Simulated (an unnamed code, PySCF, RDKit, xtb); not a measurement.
# CH4BF3O: ranking a sample of isomers, part 2 of 2

Which of a sample of isomers of CH4BF3O is the most stable in the gas at 298.15 K, and what are its properties? The sample is small against all isomers, and the most stable one of this formula need not be in it. One structure proposed beforehand is put among the starts (marked given), to see whether the search confirms or beats it.

xtb, the unnamed code and PySCF; isolated molecules. Earlier steps stand in the parts before.

**12. c358c at CCSD(T)/def2-SVP**

File input.yaml:

```yaml
crystal:
  periodic: [false, false, false]
  atoms:
    - {symbol: C, position_ang: [1.797188, -2.396900, -0.048776]}
    - {symbol: B, position_ang: [1.484519, -0.817550, -0.141509]}
    - {symbol: F, position_ang: [2.262058, 0.001484, 0.604562]}
    - {symbol: F, position_ang: [1.205524, -0.331907, -1.392911]}
    - {symbol: F, position_ang: [0.569894, -3.093090, -0.190318]}
    - {symbol: O, position_ang: [-0.041160, -0.783856, 0.572282]}
    - {symbol: H, position_ang: [-0.341282, -1.700421, 0.383050]}
    - {symbol: H, position_ang: [-0.587157, -0.186638, 0.040067]}
    - {symbol: H, position_ang: [2.463536, -2.738271, -0.855859]}
    - {symbol: H, position_ang: [2.231030, -2.700082, 0.917220]}
basis:
  gaussian:
    orbitals: def2-SVP
correlation:
  method: ccsd_t
  frozen_orbitals: {B: 1, C: 1, O: 1, H: 0, F: 1}
```

Started as:

```bash
dft run input.yaml --threads 2 --pin off --max-ram 5220MiB --events-out events.jsonl --progress --plain --runs-dir runs
```

Log (excerpt; [...] marks lines left out):

```text
Warning: RAYON_NUM_THREADS=2 ignored (pool sized by the plan → 2); use --threads N
Functional definition: HF
  name "HF"
[...]
1006 factors; integrals over basis functions are off by at most 1.2e-3 eV
[...]
mean field -11914.34231263 eV, -437.8440041580 hartree, gradient 7.9e-7 eV, S^2 0.000000; 0 other end points of the search recorded, 0 dependent functions left out
6 core orbitals not correlated: weight in the atoms' cores, before any rotation towards them, 1.000 or more for the frozen orbitals, at most 0.000 for the correlated occupied ones
reference -11914.34231263 eV, -437.8440041580 hartree; 19, 19 occupied and 79, 79 virtual orbitals, 1006 factors
second order -26.61733898 eV of doubles, -0.00000000 eV of singles
cycle   1  -26.80864761 eV  change   -1.9e-1 eV  update   1.0e-1
[...]
cycle   9  -27.46466418 eV  change    7.7e-7 eV  update   1.0e-5
perturbative correction -0.52363368 eV, -0.0192431830 hartree
Total energy: -11942.33061050 eV, -438.8725551335 hartree
```

Wall time 17 s (2 threads of Arm Neoverse V2, shared host); peak memory 0.54 GiB.

**13. The ranking**

Energies in kcal/mol from c284a; G adds the thermal terms to the CCSD(T)/def2-SVP + MP2/def2-TZVPP - MP2/def2-SVP energy. The columns left of the relaxed level are at the tight-binding geometries.

```csv
label,SMILES,spin,GFN2-xTB,HF/STO-3G,r2SCAN-D4/def2-SVP,PBE0-D4/def2-SVP,HF/def2-SVP,MP2/def2-SVP,CCSD(T)/def2-SVP + MP2/def2-TZVPP - MP2/def2-SVP,G,share at equilibrium,T1
c284a,C[OH+][B-](F)(F)F,singlet,0.0,0.0,0.0,0.0,0.0,0.0,0.0,0.0,100.0 %,0.010
c358c,[OH2+][B-](F)(F)CF,singlet,34.5,41.3,37.2,35.1,42.1,39.1,36.7,36.9,< 0.1 %,0.011
c830c,[F][BH][F].[OH][CH2][F] ‡,singlet,30.6,47.1,52.5,51.1,52.4,54.2,51.0,49.2,< 0.1 %,0.011
```

‡ marks the bonded skeleton alone, with all bonds drawn single: no Lewis structure was assigned that passes a check against the bond lengths.

Lowest found: c284a, `C[OH+][B-](F)(F)F`, a singlet of point group C1. Bond lengths: B2–F3 1.347 Å, B2–F4 1.352 Å, B2–F5 1.357 Å, C1–O6 1.427 Å, B2–O6 1.696 Å, C1–H7 1.098 Å, C1–H8 1.096 Å, C1–H9 1.099 Å, O6–H10 0.967 Å. Some angles: F3–B2–F4 117.3°, F3–B2–F5 115.2°, F3–B2–O6 102.5°, F4–B2–F5 115.3°, F4–B2–O6 100.1°, F5–B2–O6 102.9°, C1–O6–B2 117.1°, C1–O6–H10 112.1°, B2–O6–H10 107.9°, O6–C1–H7 109.3°.

```xyz
10

C     0.0131   -1.0219    0.8078
B    -0.2836    1.0211   -0.8821
F    -1.1630    0.3411   -1.6432
F     0.6871    1.7110   -1.5227
F    -0.8148    1.6400    0.2027
O     0.6423   -0.2216   -0.1927
H     0.6810   -1.8480    1.0853
H    -0.8960   -1.4227    0.3453
H    -0.2554   -0.4150    1.6835
H     1.4724    0.1648    0.1188
```

**14. Density, orbitals and dipole (PBE0/def2-SVPD)**

File input.yaml:

```yaml
crystal:
  periodic: [false, false, false]
  atoms:
    - {symbol: C, position_ang: [0.013071, -1.021920, 0.807773]}
    - {symbol: B, position_ang: [-0.283556, 1.021065, -0.882071]}
    - {symbol: F, position_ang: [-1.162996, 0.341051, -1.643158]}
    - {symbol: F, position_ang: [0.687053, 1.711045, -1.522699]}
    - {symbol: F, position_ang: [-0.814767, 1.640034, 0.202748]}
    - {symbol: O, position_ang: [0.642337, -0.221590, -0.192688]}
    - {symbol: H, position_ang: [0.680971, -1.847967, 1.085346]}
    - {symbol: H, position_ang: [-0.896018, -1.422661, 0.345312]}
    - {symbol: H, position_ang: [-0.255355, -0.415003, 1.683532]}
    - {symbol: H, position_ang: [1.472359, 0.164847, 0.118806]}
basis:
  gaussian: {orbitals: def2-SVPD}
hamiltonian: {xc: {name: PBE0}}
output: {forces: true, orbitals: {seedname: orbitals}}
```

Started as:

```bash
dft run input.yaml --threads 2 --pin off --max-ram 5220MiB --events-out events.jsonl --progress --plain --runs-dir runs
```

Log (excerpt; [...] marks lines left out):

```text
Warning: RAYON_NUM_THREADS=2 ignored (pool sized by the plan → 2); use --threads N
Functional definition: PBE0
  name "PBE0"
[...]
1324 factors; their error is unknown
[...]
mean field -11960.79299611 eV, -439.5510352905 hartree, gradient 3.6e-5 eV, S^2 0.000000; 0 other end points of the search recorded, 0 dependent functions left out
[...]
reference -11960.79303047 eV, -439.5510365532 hartree; 25, 25 occupied and 139, 139 virtual orbitals, 1324 factors
[...]
Atom 5 at     0.642337    -0.221590    -0.192688 Å, force     0.146944     0.186021    -0.019234 eV/Å
Atom 6 at     0.680971    -1.847967     1.085346 Å, force    -0.014653     0.073117    -0.024054 eV/Å
Atom 7 at    -0.896018    -1.422661     0.345312 Å, force     0.041396     0.009031     0.033150 eV/Å
Atom 8 at    -0.255355    -0.415003     1.683532 Å, force     0.041974    -0.012073    -0.051557 eV/Å
Atom 9 at     1.472359     0.164847     0.118806 Å, force    -0.077525    -0.057385    -0.049625 eV/Å
Dipole moment:     0.488139    -0.688919     0.709758 e Å
```

Run time: 5.4 s. Hardware: 2 threads of Arm Neoverse V2, shared host.

**15. Frequencies after a tight-binding relaxation (GFN2-xTB)**

File start.xyz:

```xyz
10
c284a
C      0.013071    -1.021920     0.807773
B     -0.283556     1.021065    -0.882071
F     -1.162996     0.341051    -1.643158
F      0.687053     1.711045    -1.522699
F     -0.814767     1.640034     0.202748
O      0.642337    -0.221590    -0.192688
H      0.680971    -1.847967     1.085346
H     -0.896018    -1.422661     0.345312
H     -0.255355    -0.415003     1.683532
H      1.472359     0.164847     0.118806
```

Started as:

```bash
xtb start.xyz --gfn 2 --ohess tight
```

Log (excerpt; [...] marks lines left out):

```text
[...]
         ::                     SUMMARY                     ::
         :::::::::::::::::::::::::::::::::::::::::::::::::::::
         :: total energy             -23.827267997937 Eh    ::
         :: gradient norm              0.000321595884 Eh/a0 ::
         :: HOMO-LUMO gap             10.724118198270 eV    ::
         ::.................................................::
         :: SCC energy               -23.939151086715 Eh    ::
         :: -> isotropic ES            0.106974085634 Eh    ::
         :: -> anisotropic ES         -0.001507964011 Eh    ::
         :: -> anisotropic XC         -0.007541589137 Eh    ::
         :: -> dispersion             -0.003922417877 Eh    ::
         :: repulsion energy           0.111883088778 Eh    ::
         :: add. restraining           0.000000000000 Eh    ::
         :: total charge              -0.000000000000 e     ::
         :::::::::::::::::::::::::::::::::::::::::::::::::::::
[...]
          | TOTAL ENERGY              -23.827267997937 Eh   |
          | TOTAL ENTHALPY            -23.755613155634 Eh   |
          | TOTAL FREE ENERGY         -23.795132440579 Eh   |
          | GRADIENT NORM               0.000321611637 Eh/α |
[...]
```

**16. Electronic excitations (TD-PBE0/def2-SVPD)**

An in-house driver calls PySCF's response routines at TD-PBE0/def2-SVPD; it has no typed input.

Log:

```text
coarse grid: 9000 points
cycle   1  E = -439.3905854774  dE =  5.678e-01  |g| = 7.750e-01  |ddm| = 4.937e+00
cycle   2  E = -439.3339108032  dE =  5.667e-02  |g| = 1.008e+00  |ddm| = 1.968e+00
cycle   3  E = -439.4926073172  dE = -1.587e-01  |g| = 3.412e-02  |ddm| = 9.053e-01
cycle   4  E = -439.4927949658  dE = -1.876e-04  |g| = 1.260e-02  |ddm| = 6.432e-02
cycle   5  E = -439.4928192649  dE = -2.430e-05  |g| = 6.300e-03  |ddm| = 1.654e-02
cycle   6  E = -439.4928263988  dE = -7.134e-06  |g| = 1.011e-03  |ddm| = 5.376e-03
final grid: 89928 points
cycle   7  E = -439.5510344059  dE = -4.537e-05  |g| = 7.837e-03  |ddm| = 8.401e-02
cycle   8  E = -439.5510243119  dE =  1.009e-05  |g| = 1.094e-02  |ddm| = 1.595e-02
cycle   9  E = -439.5510457044  dE = -2.139e-05  |g| = 7.688e-04  |ddm| = 8.774e-03
cycle  10  E = -439.5510458266  dE = -1.222e-07  |g| = 1.950e-04  |ddm| = 1.177e-03
cycle  11  E = -439.5510458351  dE = -8.569e-09  |g| = 4.214e-05  |ddm| = 2.322e-04
cycle  12  E = -439.5510458355  dE = -3.391e-10  |g| = 1.033e-05  |ddm| = 1.148e-04
converged SCF energy = -439.5510458355

Static polarisability (au): isotropic 35.106, principal 32.355 34.091 38.873

Singlet excitations
state   eV       nm        f      main configurations
  1   8.5243    145.4   0.00123   H->L 0.97
  2   9.3072    133.2   0.00008   H-1->L 0.97
  3   9.6807    128.1   0.00716   H-2->L 0.84, H-4->L 0.12
  4   9.8445    125.9   0.03587   H->L+1 0.97
  5   9.9814    124.2   0.00415   H-4->L 0.82, H-2->L 0.10
  6  10.0156    123.8   0.00183   H-3->L 0.90
  7  10.4896    118.2   0.02209   H-5->L 0.76, H-1->L+1 0.14
  8  10.5336    117.7   0.01793   H-6->L 0.82, H-5->L 0.11

Triplet excitations (Tamm-Dancoff, eV): 8.1715 9.2620 9.3548
```

The roots found:

```csv
excited state,energy (eV),strength
1,8.524,0.0012
2,9.307,0.0001
3,9.681,0.0072
4,9.845,0.0359
5,9.981,0.0042
6,10.016,0.0018
7,10.490,0.0221
8,10.534,0.0179
```

**17. NMR shieldings (GIAO PBE0/pcSseg-1)**

An in-house driver calls PySCF's response routines at GIAO PBE0/pcSseg-1; it has no typed input.

Log:

```text
coarse grid: 9000 points
cycle   1  E = -439.6562981000  dE =  6.067e-01  |g| = 8.377e-01  |ddm| = 2.507e+00
cycle   2  E = -439.6029960620  dE =  5.330e-02  |g| = 1.076e+00  |ddm| = 8.668e-01
cycle   3  E = -439.7648023661  dE = -1.618e-01  |g| = 3.185e-02  |ddm| = 4.645e-01
cycle   4  E = -439.7649596606  dE = -1.573e-04  |g| = 1.308e-02  |ddm| = 2.592e-02
cycle   5  E = -439.7649862698  dE = -2.661e-05  |g| = 5.963e-03  |ddm| = 1.013e-02
cycle   6  E = -439.7649922555  dE = -5.986e-06  |g| = 1.122e-03  |ddm| = 3.273e-03
final grid: 89928 points
cycle   7  E = -439.8218282264  dE = -5.062e-05  |g| = 8.654e-03  |ddm| = 1.459e-02
cycle   8  E = -439.8218174061  dE =  1.082e-05  |g| = 1.188e-02  |ddm| = 9.097e-03
cycle   9  E = -439.8218405543  dE = -2.315e-05  |g| = 8.012e-04  |ddm| = 5.414e-03
cycle  10  E = -439.8218406742  dE = -1.199e-07  |g| = 2.210e-04  |ddm| = 6.202e-04
cycle  11  E = -439.8218406851  dE = -1.087e-08  |g| = 3.956e-05  |ddm| = 1.481e-04
cycle  12  E = -439.8218406854  dE = -2.959e-10  |g| = 7.241e-06  |ddm| = 2.854e-05
converged SCF energy = -439.8218406854

GIAO shielding tensors (ppm)
atom      isotropic    diamagn.    paramagn.     s11        s22        s33       span
  0 C      131.400     245.636    -114.236    100.967    109.492    183.742     82.775
  1 B      100.301     190.215     -89.914     87.407    105.455    108.041     20.634
  2 F      344.439     469.295    -124.856    286.427    349.191    397.701    111.274
  3 F      332.520     468.996    -136.476    272.187    340.890    384.483    112.296
  4 F      339.767     470.956    -131.188    288.438    341.811    389.054    100.616
  5 O      278.935     394.641    -115.706    227.189    265.089    344.528    117.339
  6 H       27.707      28.000      -0.293     23.600     25.492     34.031     10.431
  7 H       27.398      28.901      -1.503     23.536     25.887     32.770      9.234
  8 H       27.522      29.186      -1.664     23.311     26.014     33.242      9.931
  9 H       29.285      32.628      -3.343     19.955     26.955     40.944     20.989
```

Isotropic shieldings, averaged over atoms that the bond graph makes equivalent (absolute, not shifts):

```csv
atoms,shielding (ppm)
C1,131.4
B2,100.3
"F3, F4, F5",338.9
O6,278.9
"H7, H8, H9",27.54
H10,29.28
```

**18. The cation at the same geometry (PBE0/def2-SVPD)**

Edit input.yaml of step 14 so:

```diff
@@ -15,3 +15,4 @@
   gaussian: {orbitals: def2-SVPD}
+total_charge: 1
+magnetization: {spin_polarized: true, initial_magnetization: 1}
 hamiltonian: {xc: {name: PBE0}}
-output: {forces: true, orbitals: {seedname: orbitals}}
```

Started as:

```bash
dft run input.yaml --threads 2 --pin off --max-ram 5220MiB --events-out events.jsonl --progress --plain --runs-dir runs
```

Log (excerpt; [...] marks lines left out):

```text
Warning: RAYON_NUM_THREADS=2 ignored (pool sized by the plan → 2); use --threads N
Functional definition: PBE0
  name "PBE0"
[...]
1324 factors; their error is unknown
[...]
mean field -11947.96568023 eV, -439.0796401266 hartree, gradient 1.8e-5 eV, S^2 0.754749; 6 other end points of the search recorded, 0 dependent functions left out
reference -11947.96571878 eV, -439.0796415432 hartree; 25, 24 occupied and 139, 140 virtual orbitals, 1324 factors
Total energy: -11947.96571878 eV, -439.0796415432 hartree
```

Run time: 17 s. Hardware: 2 threads of Arm Neoverse V2, shared host; peak memory 0.5 GiB.

Difference from the parent: 12.83 eV.

**19. The anion at the same geometry (PBE0/def2-SVPD)**

File input.yaml:

```yaml
crystal:
  periodic: [false, false, false]
  atoms:
    - symbol: C
      position_ang: [0.013071, -1.021920, 0.807773]
    - symbol: B
      position_ang: [-0.283556, 1.021065, -0.882071]
    - symbol: F
      position_ang: [-1.162996, 0.341051, -1.643158]
    - symbol: F
      position_ang: [0.687053, 1.711045, -1.522699]
    - symbol: F
      position_ang: [-0.814767, 1.640034, 0.202748]
    - symbol: O
      position_ang: [0.642337, -0.221590, -0.192688]
    - symbol: H
      position_ang: [0.680971, -1.847967, 1.085346]
    - symbol: H
      position_ang: [-0.896018, -1.422661, 0.345312]
    - symbol: H
      position_ang: [-0.255355, -0.415003, 1.683532]
    - symbol: H
      position_ang: [1.472359, 0.164847, 0.118806]
basis:
  gaussian:
    orbitals: def2-SVPD
total_charge: -1
magnetization:
  spin_polarized: true
  initial_magnetization: 1
hamiltonian:
  xc: {name: PBE0}
scf:
  lower_state_search: "off"
```

Started as:

```bash
dft run input.yaml --threads 2 --pin off --max-ram 5220MiB --events-out events.jsonl --progress --plain --runs-dir runs
```

Log (excerpt; [...] marks lines left out):

```text
Warning: RAYON_NUM_THREADS=2 ignored (pool sized by the plan → 2); use --threads N
Functional definition: PBE0
  name "PBE0"
[...]
1324 factors; their error is unknown
[...]
mean field -11959.83648175 eV, -439.5158840359 hartree, gradient 7.8e-6 eV, S^2 0.750280; 0 other end points of the search recorded, 0 dependent functions left out
reference -11959.83651948 eV, -439.5158854224 hartree; 26, 25 occupied and 138, 139 virtual orbitals, 1324 factors
Total energy: -11959.83651948 eV, -439.5158854224 hartree
Checks for a lower state left out: stability, starts, cluster_reference, orbital_swaps, neighbouring_geometries, increment
```

Wall time 5.7 s (2 threads of Arm Neoverse V2, shared host).

Parent less the species with the added electron: -0.96 eV. The extra electron isn't bound at this geometry, so the number measures the basis, not the molecule.

**20. The triplet at the same geometry (PBE0/def2-SVPD)**

File input.yaml:

```yaml
crystal:
  periodic: [false, false, false]
  atoms:
    - {symbol: C, position_ang: [0.013071, -1.021920, 0.807773]}
    - {symbol: B, position_ang: [-0.283556, 1.021065, -0.882071]}
    - {symbol: F, position_ang: [-1.162996, 0.341051, -1.643158]}
    - {symbol: F, position_ang: [0.687053, 1.711045, -1.522699]}
    - {symbol: F, position_ang: [-0.814767, 1.640034, 0.202748]}
    - {symbol: O, position_ang: [0.642337, -0.221590, -0.192688]}
    - {symbol: H, position_ang: [0.680971, -1.847967, 1.085346]}
    - {symbol: H, position_ang: [-0.896018, -1.422661, 0.345312]}
    - {symbol: H, position_ang: [-0.255355, -0.415003, 1.683532]}
    - {symbol: H, position_ang: [1.472359, 0.164847, 0.118806]}
basis:
  gaussian:
    orbitals: def2-SVPD
magnetization:
  spin_polarized: true
  initial_magnetization: 2
hamiltonian:
  xc: pbe0
```

Started as:

```bash
dft run input.yaml --threads 2 --pin off --max-ram 5220MiB --events-out events.jsonl --progress --plain --runs-dir runs
```

Log (excerpt; [...] marks lines left out):

```text
Warning: RAYON_NUM_THREADS=2 ignored (pool sized by the plan → 2); use --threads N
Functional definition: PBE0
  name "PBE0"
[...]
1324 factors; their error is unknown
[...]
mean field -11952.55407111 eV, -439.2482603812 hartree, gradient 5.8e-5 eV, S^2 2.004590; 6 other end points of the search recorded, 0 dependent functions left out
reference -11952.55411491 eV, -439.2482619909 hartree; 26, 24 occupied and 138, 140 virtual orbitals, 1324 factors
Total energy: -11952.55411491 eV, -439.2482619909 hartree
```

Run time: 13 s. Hardware: 2 threads of Arm Neoverse V2, shared host; peak memory 0.5 GiB.

It lies 8.24 eV above the singlet.

**21. Results**

What follows sums up all 2 parts.

| quantity | value |
| --- | --- |
| lowest structure found | C[OH+][B-](F)(F)F, singlet, C1 |
| next finalist | [OH2+][B-](F)(F)CF, singlet, 36.9 kcal/mol higher in G |
| share at equilibrium, among the finalists | 100.0 % |
| funnel | 24 starts, 20 minima at GFN2-xTB, 8 screening runs, 2 rescued, 3 relaxed, 3 ranked |
| harmonic wavenumbers, lowest and highest (PBE0-D4/def2-SVP) | 51 and 3845 cm⁻¹ |
| rotational constants, same geometry | 0.1587, 0.08992, 0.08821 cm⁻¹ |
| dipole moment (PBE0/def2-SVPD) | 5.30 D |
| HOMO energy (PBE0/def2-SVPD) | -10.44 eV |
| LUMO energy (PBE0/def2-SVPD) | -0.33 eV |
| HOMO–LUMO gap (PBE0/def2-SVPD) | 10.11 eV |
| lowest excitation (TD-PBE0/def2-SVPD) | 8.52 eV (f = 0.001) |
| strongest of the states computed, same level | 9.84 eV (f = 0.036) |
| lowest triplet excitation, same level, Tamm-Dancoff | 8.17 eV |
| vertical ionisation energy | 12.83 eV |
| vertical electron affinity | -0.96 eV (unbound: the value depends on the basis) |
| vertical triplet less singlet | +8.24 eV |

**Reading.** `C[OH+][B-](F)(F)F` comes out lowest. Among the finalists first place is clear (36.9 kcal/mol); structures outside the list aren't covered. GFN2-xTB, HF/STO-3G, r2SCAN-D4/def2-SVP, PBE0-D4/def2-SVP, HF/def2-SVP and MP2/def2-SVP already put its bonding pattern lowest among the structures in one piece. The structure proposed beforehand is the winner. The search is not exhaustive (a finite list of starts, one conformer a finalist), so a lower isomer can't be ruled out. Only 10 drawn patterns were tried, so whole families of isomers are missing, and the result ranks this sample alone.
